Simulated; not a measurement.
**SnGeTe2: a closer look at a trial structure**

The task, for SnGeTe2: compute bands, density of states and charges, tighten the relaxation and compute its phonons.

Computed with an electronic-structure code (DFT PBE, scalar-relativistic, plane waves, PAW, unless a step's input says otherwise).

## (1) The structure to begin with

It takes space group Pm (No. 6, monoclinic). Conventional cell: a = 4.547 Å, b = 4.369 Å, c = 12.539 Å, α = 90.00°, β = 92.17°, γ = 90.00°. Sn (site symmetry m) is surrounded by 6 Te at 3.06 to 3.44 Å. Sn (site symmetry m) is surrounded by 6 Te at 3.07 to 3.35 Å. Ge (site symmetry m) is surrounded by 4 Te at 2.88 to 3.20 Å. Around Ge (site symmetry m) lie 4 Te at 2.86 to 3.30 Å. Te (site symmetry m) is surrounded by 3 Ge at 2.87 to 3.20 Å and 1 Sn at 3.06 Å. Te (site symmetry m) is surrounded by 1 Ge at 2.90 Å and 5 Sn at 3.07 to 3.44 Å. Around Te (site symmetry m) lie 5 Sn at 3.06 to 3.25 Å and 1 Ge at 3.30 Å. Te (site symmetry m) has 5 Ge at 2.86 to 3.46 Å and 1 Sn at 3.35 Å in its first shell of neighbours.

Coordinates:

```xyz
8
Lattice="4.5473 0.0000 -0.0036 0.0000 4.3690 0.0000 -0.4648 0.0000 12.5300" Properties=species:S:1:pos:R:3 pbc="T T T"
Sn    3.2474    2.1845    4.5907
Sn    0.9380    0.0000    7.7814
Ge    3.2557    2.1845   10.9197
Ge    1.2640    0.0000    1.4349
Te    3.1280    2.1845    1.5322
Te    3.0782    2.1845    8.0279
Te    0.8405    0.0000    4.7071
Te    0.5783    0.0000   11.1121
```

It is the end of an earlier relaxation with the same method, from a generated guess; it needn't be the stable form of this composition. At a tolerance of 0.02 Å it has space group Pm (No. 6); it has 31.12 Å³/atom, an uncorrected energy of -0.17 eV/atom over the elements.

## (2) Electronic structure at the relaxed geometry

input.yaml reads:

```yaml
crystal:
  lattice:
    - [4.5473474468, 0.0, -0.0035517818]
    - [0.0, 4.3689918662, 0.0]
    - [-0.4647901918, 0.0, 12.530036946]
  atoms:
    - { symbol: Sn, position: [0.7516096553, 0.5, 0.3665873044] }
    - { symbol: Sn, position: [0.2697564095, 0.0, 0.6210924639] }
    - { symbol: Ge, position: [0.8050550087, 0.5, 0.8717089954] }
    - { symbol: Ge, position: [0.2896855516, 0.0, 0.1146004282] }
    - { symbol: Te, position: [0.7004014115, 0.5, 0.1224842893] }
    - { symbol: Te, position: [0.7424339486, 0.5, 0.6409054616] }
    - { symbol: Te, position: [0.2232405549, 0.0, 0.3757261012] }
    - { symbol: Te, position: [0.2178174599, 0.0, 0.886894956] }
basis:
  ecutwfc: 420
kpoints:
  mp_grid: { grid: [8, 8, 4] }
  band_path:
    path:
      - [0.0, 0.0, 0.0]
      - [0.0, 0.5, 0.0]
      - [0.0, 0.5, 0.5]
      - [0.0, 0.0, 0.5]
      - [0.0, 0.0, 0.0]
      - [-0.5, 0.0, 0.5]
      - [-0.5, 0.5, 0.5]
      - [0.0, 0.5, 0.0]
      - [-0.5, 0.5, 0.0]
      - [-0.5, 0.0, 0.0]
      - [0.0, 0.0, 0.0]
    npoints: 14
hamiltonian:
  xc: pbe
scf:
  occupations: { method: gaussian, width: 0.01 }
  n_extra_bands: 20
output:
  forces: true
  stress: true
  eigenvalues: true
  populations: true
  dos: { projected: true, de: 0.02, nscf_kmesh: { grid: [12, 12, 6] } }
  bader: true
  write_density: true
  write_potential: true
  elf: true
  volumetric_format: npy
```

Command:

```
> dft run input.yaml --threads 4 --pin off --max-ram 8192MiB --backend cpu --events-out ev --progress --plain --runs-dir out
```

Standard output:

```text
Warning: RAYON_NUM_THREADS=4 ignored (pool sized by the plan → 4); use --threads N
scf.n_extra_bands = 20 over 60 filled bands (N_el = 120.0): the run solves 80 bands
Engine: dft, aarch64-unknown-linux-gnu
Pseudopotentials: kind: paw
Pseudopotential: Sn, paw, valence charge 14, recommended cutoff 420 eV (normal), Sn.paw
Pseudopotential: Ge, paw, valence charge 14, recommended cutoff 420 eV (normal), Ge.paw
Pseudopotential: Te, paw, valence charge 16, recommended cutoff 420 eV (normal), Te.paw
Functional definition: PBE
  parameter kappa = 0.804
  parameter beta = 0.06672455060314922
  exchange = pbe_x(kappa = kappa, mu = beta*pi^2/3)
  correlation = pbe_c(beta = beta)
Crystal: 8 atoms, lattice volume = 248.931 Å³
Basis set: ecut = 420 eV, 4909 PW (Γ), exchange–correlation on 64×60×180 points (8 copies of the dense FFT grid, shifted against one another)
Bands: 80, of which v1, the nominal top of the filled ones, is band 60 counted from 1 (59 counted from 0)
Symmetry: 2 space group operations
Space group: Pm (ITA 6), of the structure as read, at distance tolerance 6.3e-5 Å
k-points: 90 of 256 (time reversal used)
Non-local potential: Sn, projectors of the file, l = 0: 2, l = 1: 2, l = 2: 2, l = 3: 2
Non-local potential: Ge, projectors of the file, l = 0: 2, l = 1: 2, l = 2: 3, l = 3: 1
Non-local potential: Te, projectors of the file, l = 0: 2, l = 1: 2, l = 2: 2, l = 3: 2
PAW form: soft (Blöchl's): semilocal exchange-correlation on the pseudo side does not see the compensation charge
PAW one-centre angular grid: Sn, 590 points (default); XC on 64 Gauss nodes
PAW one-centre angular grid: Ge, 590 points (default); XC on 64 Gauss nodes
PAW one-centre angular grid: Te, 590 points (default); XC on 64 Gauss nodes
Initial density: superposition of atomic densities (neutral atoms: chi_scale 0, normalization atom), corrected by the library's trained network
Initial wavefunctions: pseudopotential atomic-orbital guess
Functional: x = pbe(κ = 0.804, μ = 0.2195149727645171), c = pbe(β = 0.06672455060314922)
SCF iter   1: F=—  HF=-48559.623276 eV  |F-HF|=—  |Δ(HF+E_count)|=         —  Δρ=1.44e-3  dr2=2.66e-2  ethr=1.77e-3  ⟨swp⟩=6.7  Hψ=29793  notcnv=0  defer=447
preconditioner: auto → Resta (q_TF=auto, 2.416 Å⁻¹)  ε∞=3.5  [insulator: Δε(μ)=0.332 eV  Ē_g=9.469 eV  σ=0.010 eV  W_gap=1.00  n_scr=58 (ndim 8)  ℏωp=14.9 eV  f_vac=0.013  D(μ)=0.00/eV (n_scr^D=0)  ε∞_Penn≈3.5]
SCF iter   2: F=—  HF=-48559.615607 eV  |F-HF|=—  |Δ(HF+E_count)|=   7.67e-3  Δρ=7.40e-4  dr2=2.64e-3  ethr=2.22e-5  ⟨swp⟩=2.9  Hψ=11778  notcnv=0  defer=1254
SCF iter   3: F=—  HF=-48559.615459 eV  |F-HF|=—  |Δ(HF+E_count)|=   1.48e-4  Δρ=3.93e-4  dr2=4.54e-4  ethr=2.20e-6  ⟨swp⟩=2.0  Hψ=8297  notcnv=0  defer=1254
SCF iter   4: F=—  HF=-48559.615574 eV  |F-HF|=—  |Δ(HF+E_count)|=   1.15e-4  Δρ=1.51e-4  dr2=6.69e-5  ethr=3.79e-7  ⟨swp⟩=2.1  Hψ=8874  notcnv=0  defer=1254
SCF iter   5: F=—  HF=-48559.615570 eV  |F-HF|=—  |Δ(HF+E_count)|=   4.11e-6  Δρ=4.55e-5  dr2=5.46e-6  ethr=5.58e-8  ⟨swp⟩=2.0  Hψ=9546  notcnv=0  defer=1254
SCF iter   6: F=—  HF=-48559.615574 eV  |F-HF|=—  |Δ(HF+E_count)|=   3.86e-6  Δρ=1.16e-5  dr2=3.87e-7  ethr=4.55e-9  ⟨swp⟩=2.0  Hψ=9546  notcnv=0  defer=1254
SCF iter   7: F=-48559.615574 eV  HF=-48559.615574 eV  |F-HF|=4.77e-8  |Δ(HF+E_count)|=   6.39e-8  Δρ=4.52e-6  dr2=5.29e-8  ethr=8.33e-11  ⟨swp⟩=19.5  Hψ=61328  notcnv=0
SCF 1 converged in 7 iterations: F = -48559.615574 eV  dr2 = 5.29e-8
NSCF: frozen V_eff on 141 k-points
NSCF: frozen V_eff on 266 k-points
SCF converged after 7 iterations
Free energy (F): -48559.615574 eV
Harris-Foulkes:  -48559.615574 eV  (|F-HF|=4.77e-8)
Internal energy: -48559.615574 eV  (E = F + TS)
E sigma→0 (E₀):  -48559.615574 eV
Fermi energy:    8.696273 eV
--- Per-component energies (eV) ---
  E_band       = -1591.999497
  E_kinetic    = 1307.793452
  E_local      = -11919.700736  (includes V_loc(G=0)·N_el)
  E_nonlocal   = -479.533170
  E_hartree    = 6530.833791
  E_xc         = -1412.320313
  E_vxc        = -735.059025  (∫ρ·V_xc dr)
  E_paw        = -30945.184728  (= ΣΔE_a)
  E_vpaw       = -2827.166835  (= ΣTr[D̂ρ^β])
  E_aug_tail   = -0.000040  (compensation charges beyond the density's cutoff)
  E_ewald      = -11641.503830
  E_smearing   = -0.000000  (= −TS)
  E_closure    = 0.000000  (closes the sum)
  Σ components = -48559.615574   (vs F -48559.615574, Δ=0.00e0)
--- Forces (eV/Å), atoms counted from 1 ---
  atom   1  Sn     0.00058349    -0.00000000     0.00401776
  atom   2  Sn    -0.00060658    -0.00000000     0.00348137
  atom   3  Ge    -0.00100878    -0.00000000     0.00284731
  atom   4  Ge    -0.00158609    -0.00000000     0.00672066
  atom   5  Te     0.00122698     0.00000000    -0.00387994
  atom   6  Te     0.00040392     0.00000000    -0.00423609
  atom   7  Te    -0.00027625     0.00000000    -0.00581239
  atom   8  Te     0.00126294     0.00000000    -0.00314424
  max |Σ_I F_I| component: 5.56e-6 eV/Å
--- Stress (GPa, compression-positive) ---
       -0.008769      -0.000000       0.007510
       -0.000000      -0.005406       0.000000
        0.007510       0.000000       0.001850
  P = ⅓ Tr σ = -0.0041 GPa (-0.041 kbar)
--- Band table (eV; the first three rows and the last of 90) ---
  k-point 0: bands = ["-28.4072", "-28.4056", "-28.3870", "-28.3833", "-28.3766", "-28.3588", "-28.3530", "-28.3521", "-28.3368", "-28.3349", "-28.3033", "-28.3008", "-28.3006", "-28.2874", "-28.2868", "-28.2599", "-28.2595", "-28.2561", "-28.2531", "-28.2503", "-16.4428", "-16.4383", "-16.4330", "-16.4317", "-16.4286", "-16.4264", "-16.4249", "-16.4188", "-16.4172", "-16.4138", "-13.1065", "-13.0946", "-13.0934", "-13.0921", "-13.0884", "-13.0862", "-13.0854", "-13.0830", "-13.0758", "-13.0724", "-4.0575", "-3.3671", "-3.3533", "-2.4532", "1.1199", "1.9237", "2.4369", "3.5868", "3.6605", "5.1568", "5.2105", "5.5932", "5.6106", "5.9051", "5.9200", "6.5377", "6.6463", "6.7954", "7.0064", "7.0884", "10.4704", "10.6050", "10.6506", "10.7667", "11.4659", "11.5451", "11.5936", "12.0168", "12.3435", "12.5385", "12.9962", "13.1320", "13.4080", "14.0395", "14.1137", "14.1433", "14.3267", "14.8523", "15.7084", "15.8888"]
  k-point 1: bands = ["-28.4072", "-28.4056", "-28.3870", "-28.3833", "-28.3766", "-28.3588", "-28.3530", "-28.3521", "-28.3368", "-28.3348", "-28.3033", "-28.3008", "-28.3006", "-28.2874", "-28.2868", "-28.2599", "-28.2595", "-28.2561", "-28.2531", "-28.2503", "-16.4428", "-16.4383", "-16.4330", "-16.4317", "-16.4286", "-16.4264", "-16.4249", "-16.4188", "-16.4172", "-16.4138", "-13.1065", "-13.0946", "-13.0934", "-13.0921", "-13.0884", "-13.0862", "-13.0854", "-13.0830", "-13.0758", "-13.0724", "-4.0224", "-3.6184", "-3.0590", "-2.5355", "1.0904", "1.8881", "2.5778", "3.4613", "3.8503", "5.1220", "5.2257", "5.2472", "5.6535", "5.9089", "6.0281", "6.2103", "6.6330", "6.7157", "7.0441", "7.8354", "9.7545", "10.5013", "10.7001", "11.1110", "11.4426", "11.5627", "11.9416", "12.0178", "12.1908", "12.7464", "12.9982", "13.2378", "13.3237", "13.9611", "14.0608", "14.1633", "14.2964", "14.3854", "15.2571", "15.4906"]
  k-point 2: bands = ["-28.4072", "-28.4056", "-28.3870", "-28.3833", "-28.3766", "-28.3588", "-28.3530", "-28.3521", "-28.3368", "-28.3348", "-28.3033", "-28.3008", "-28.3006", "-28.2874", "-28.2868", "-28.2599", "-28.2595", "-28.2561", "-28.2531", "-28.2503", "-16.4428", "-16.4383", "-16.4330", "-16.4317", "-16.4286", "-16.4264", "-16.4249", "-16.4188", "-16.4172", "-16.4138", "-13.1065", "-13.0946", "-13.0934", "-13.0921", "-13.0884", "-13.0862", "-13.0854", "-13.0830", "-13.0758", "-13.0724", "-3.9664", "-3.7517", "-2.8033", "-2.7180", "1.0637", "1.8549", "2.7983", "3.2068", "4.3915", "4.5245", "5.3066", "5.3413", "5.5170", "5.5634", "6.2191", "6.4665", "6.4928", "6.5325", "7.5908", "7.7659", "9.9879", "10.2637", "10.5190", "10.7257", "11.4093", "11.5834", "12.0194", "12.0990", "12.9533", "13.0212", "13.1183", "13.1765", "13.2454", "13.4512", "13.8940", "13.9424", "14.4410", "14.5874", "14.7821", "14.8145"]
  k-point 89: bands = ["-28.4062", "-28.4059", "-28.3874", "-28.3829", "-28.3762", "-28.3575", "-28.3534", "-28.3524", "-28.3361", "-28.3350", "-28.3030", "-28.3009", "-28.3002", "-28.2877", "-28.2858", "-28.2603", "-28.2587", "-28.2562", "-28.2518", "-28.2506", "-16.4411", "-16.4400", "-16.4331", "-16.4326", "-16.4273", "-16.4269", "-16.4246", "-16.4180", "-16.4177", "-16.4134", "-13.1092", "-13.1044", "-13.0930", "-13.0915", "-13.0886", "-13.0840", "-13.0802", "-13.0777", "-13.0743", "-13.0704", "-2.5400", "-2.4567", "-2.3951", "-2.3263", "0.5872", "0.5889", "1.8235", "1.8289", "3.5895", "3.6012", "3.7803", "3.7934", "4.6969", "4.7021", "4.9895", "5.0060", "6.1423", "6.2228", "6.3449", "6.4439", "11.0000", "11.0917", "11.3724", "11.4809", "11.8530", "11.9552", "12.4393", "12.4582", "13.4971", "13.5543", "13.8741", "13.8934", "14.4901", "14.4923", "14.7058", "14.7156", "16.7154", "16.7248", "17.0270", "17.0658"]
--- Löwdin populations: 8 sites ---
  site symbol       q [e]
     0     Sn     13.8769
     1     Sn     13.8765
     2     Ge     14.0537
     3     Ge     14.0530
     4     Te     15.9365
     5     Te     16.0192
     6     Te     16.0470
     7     Te     15.9077
  spilling = 0.001912 (of n_electrons = 120.000000)
--- Bader charges: 8 sites ---
  site symbol  charge [e]  shift [e]
     0     Sn      0.6263     0.0000
     1     Sn      0.6295     0.0000
     2     Ge      0.4096     0.0001
     3     Ge      0.4078     0.0001
     4     Te     -0.4554     0.0000
     5     Te     -0.5803     0.0000
     6     Te     -0.6053     0.0000
     7     Te     -0.4322     0.0001
  estimated error of the sums over rays = 3.1e-4 e
```

Wall time 5.1 min (4 threads of Arm Neoverse V2, shared host); peak memory 3.1 GiB.

Per atom:

```
atom  Löwdin electrons  Bader charge (e)  Bader volume (Å³)
 Sn1             13.88             +0.63               26.7
 Sn2             13.88             +0.63               26.6
 Ge3             14.05             +0.41               23.2
 Ge4             14.05             +0.41               23.3
 Te5             15.94             -0.46               37.4
 Te6             16.02             -0.58               37.2
 Te7             16.05             -0.61               37.6
 Te8             15.91             -0.43               36.9
```

The Löwdin counts miss 0.23 of the 120 electrons, which the atomic orbitals do not span, so they are no charges.

From bands.tsv, the levels nearest the gap at the path's corners, in eV from the valence-band top:

```
point  band 57  band 58  band 59  band 60  band 61  band 62  band 63  band 64
    Γ    -1.89    -1.74    -1.53    -1.45     1.94     2.07     2.12     2.23
    Z    -1.16    -1.03    -0.16    -0.12     0.32     0.34     0.67     0.68
    D    -1.24    -1.13    -0.49    -0.45     0.63     0.67     0.89     0.90
    B    -2.04    -2.00    -0.94    -0.77     1.45     1.73     1.98     2.19
    Γ    -1.89    -1.74    -1.53    -1.45     1.94     2.07     2.12     2.23
    A    -0.96    -0.85    -0.32    -0.19     0.81     0.85     0.99     1.04
    E    -2.39    -2.31    -2.19    -2.09     2.47     2.56     2.84     2.95
    Z    -1.16    -1.03    -0.16    -0.12     0.32     0.34     0.67     0.68
   C2    -3.25    -3.25    -0.70    -0.69     1.10     1.12     2.31     2.33
   Y2    -0.99    -0.92    -0.21     0.00     0.42     0.62     0.77     0.88
    Γ    -1.89    -1.74    -1.53    -1.45     1.94     2.07     2.12     2.23
```

Highest filled and lowest empty level along the path:

```
distance (1/Å)  highest filled (eV)  lowest empty (eV)
          0.00                -1.45               1.94
          0.21                -1.25               1.80
          0.41                -0.64               1.08
          0.62                -0.14               0.42
          0.75                -0.15               0.33
          0.83                -0.29               0.42
          0.90                -0.41               0.55
          0.97                -0.45               0.63
          1.18                -0.48               0.81
          1.38                -0.90               1.51
          1.59                -0.79               1.47
          1.72                -0.68               1.32
          1.80                -0.64               1.17
          1.87                -1.01               1.51
          1.94                -1.45               1.94
          2.15                -1.03               1.29
          2.35                -0.56               0.97
          2.56                -0.03               0.50
          2.77                -0.40               0.56
          2.97                -1.55               1.94
          3.18                -2.06               2.55
          3.39                -2.09               2.47
          3.59                -1.74               2.11
          3.80                -1.27               1.34
          4.01                -0.48               0.56
          4.21                -0.40               0.47
          4.41                -0.78               0.77
          4.61                -0.73               1.00
          4.80                -0.69               1.10
          5.01                -0.60               0.99
          5.21                -0.57               0.76
          5.42                -0.28               0.57
          5.62                -0.06               0.60
          5.82                -0.40               0.98
          6.02                -1.15               1.75
          6.21                -1.45               1.94
```

Counts of states by energy window (eV from the valence-band top), total and by projection:

```csv
from,to,total,Sn 5s,Sn 5p,Ge 4p,Te 5p
-8,-7,3.65,1.34,0.04,0.04,0.85
-7,-6,1.96,1.03,0.03,0.02,0.40
-6,-5,0.32,0.14,0.00,0.00,0.05
-5,-4,2.73,0.05,0.55,0.58,1.49
-4,-3,5.70,0.09,0.97,1.08,3.40
-3,-2,7.00,0.14,0.92,1.13,4.54
-2,-1,5.59,0.23,0.61,0.71,3.60
-1,0,2.98,0.37,0.32,0.22,1.80
0,1,1.68,0.01,0.59,0.66,0.18
1,2,6.35,0.07,2.07,2.24,1.26
2,3,6.09,0.07,1.63,1.75,1.65
3,4,5.77,0.04,1.57,1.35,1.69
4,5,5.09,0.02,1.00,0.85,1.22
5,6,5.46,0.01,0.63,0.43,0.73
```

A further 90 or so states lie below the table's range.

Density in a lattice plane of the grid's cell (edges 4.55 and 12.54 Å, at 0.000 of the third edge), which holds Sn and Ge and Te.

Values in e/Å³, 12 rows by 6 columns:
```
0.46 7.86 3.40 0.24 0.04 0.07
0.35 2.45 1.03 0.17 0.04 0.07
0.06 0.14 0.13 0.05 0.02 0.02
0.15 1.61 2.84 0.27 0.06 0.05
0.18 2.69 4.06 0.27 0.05 0.04
0.08 0.23 0.22 0.07 0.02 0.02
0.38 4.50 2.34 0.24 0.05 0.07
0.42 4.30 1.76 0.22 0.05 0.08
0.06 0.15 0.15 0.05 0.02 0.02
0.09 0.61 1.62 0.22 0.06 0.03
0.13 1.54 7.96 0.29 0.06 0.04
0.09 0.28 0.26 0.09 0.02 0.02
```
Columns run along the first of these edges and rows up along the second, over one cell in 6 and 12 even steps from the bottom left corner. Atoms in the plane (fractional): Sn at (0.27, 0.62), Ge at (0.29, 0.11), Te at (0.22, 0.38), Te at (0.22, 0.89).

ELF in the same plane.

Values, 12 rows by 6 columns:
```
0.52 0.08 0.29 0.66 0.08 0.24
0.57 0.35 0.51 0.67 0.06 0.21
0.12 0.32 0.30 0.10 0.02 0.02
0.37 0.31 0.20 0.31 0.10 0.07
0.35 0.21 0.14 0.29 0.09 0.06
0.23 0.51 0.50 0.21 0.03 0.03
0.56 0.21 0.35 0.61 0.09 0.19
0.58 0.21 0.41 0.64 0.08 0.24
0.19 0.39 0.34 0.11 0.02 0.03
0.41 0.52 0.35 0.37 0.10 0.04
0.46 0.35 0.11 0.32 0.11 0.05
0.28 0.61 0.60 0.23 0.03 0.03
```
Columns run along the first of these edges and rows up along the second, over one cell in 6 and 12 even steps from the bottom left corner. Atoms in the plane (fractional): Sn at (0.27, 0.62), Ge at (0.29, 0.11), Te at (0.22, 0.38), Te at (0.22, 0.89).

Both are smooth fields of the valence electrons: close to the nuclei they are not physical.

Outside the cores ELF peaks at 0.73 beside Te, off the lines to its neighbours, 1.3 Å from Te; 0.69 on the Te–Sn line, 1.3 Å from Te; 0.68 on the Te–Ge line, 1.3 Å from Te.

(Continued in part 2 of 3.)
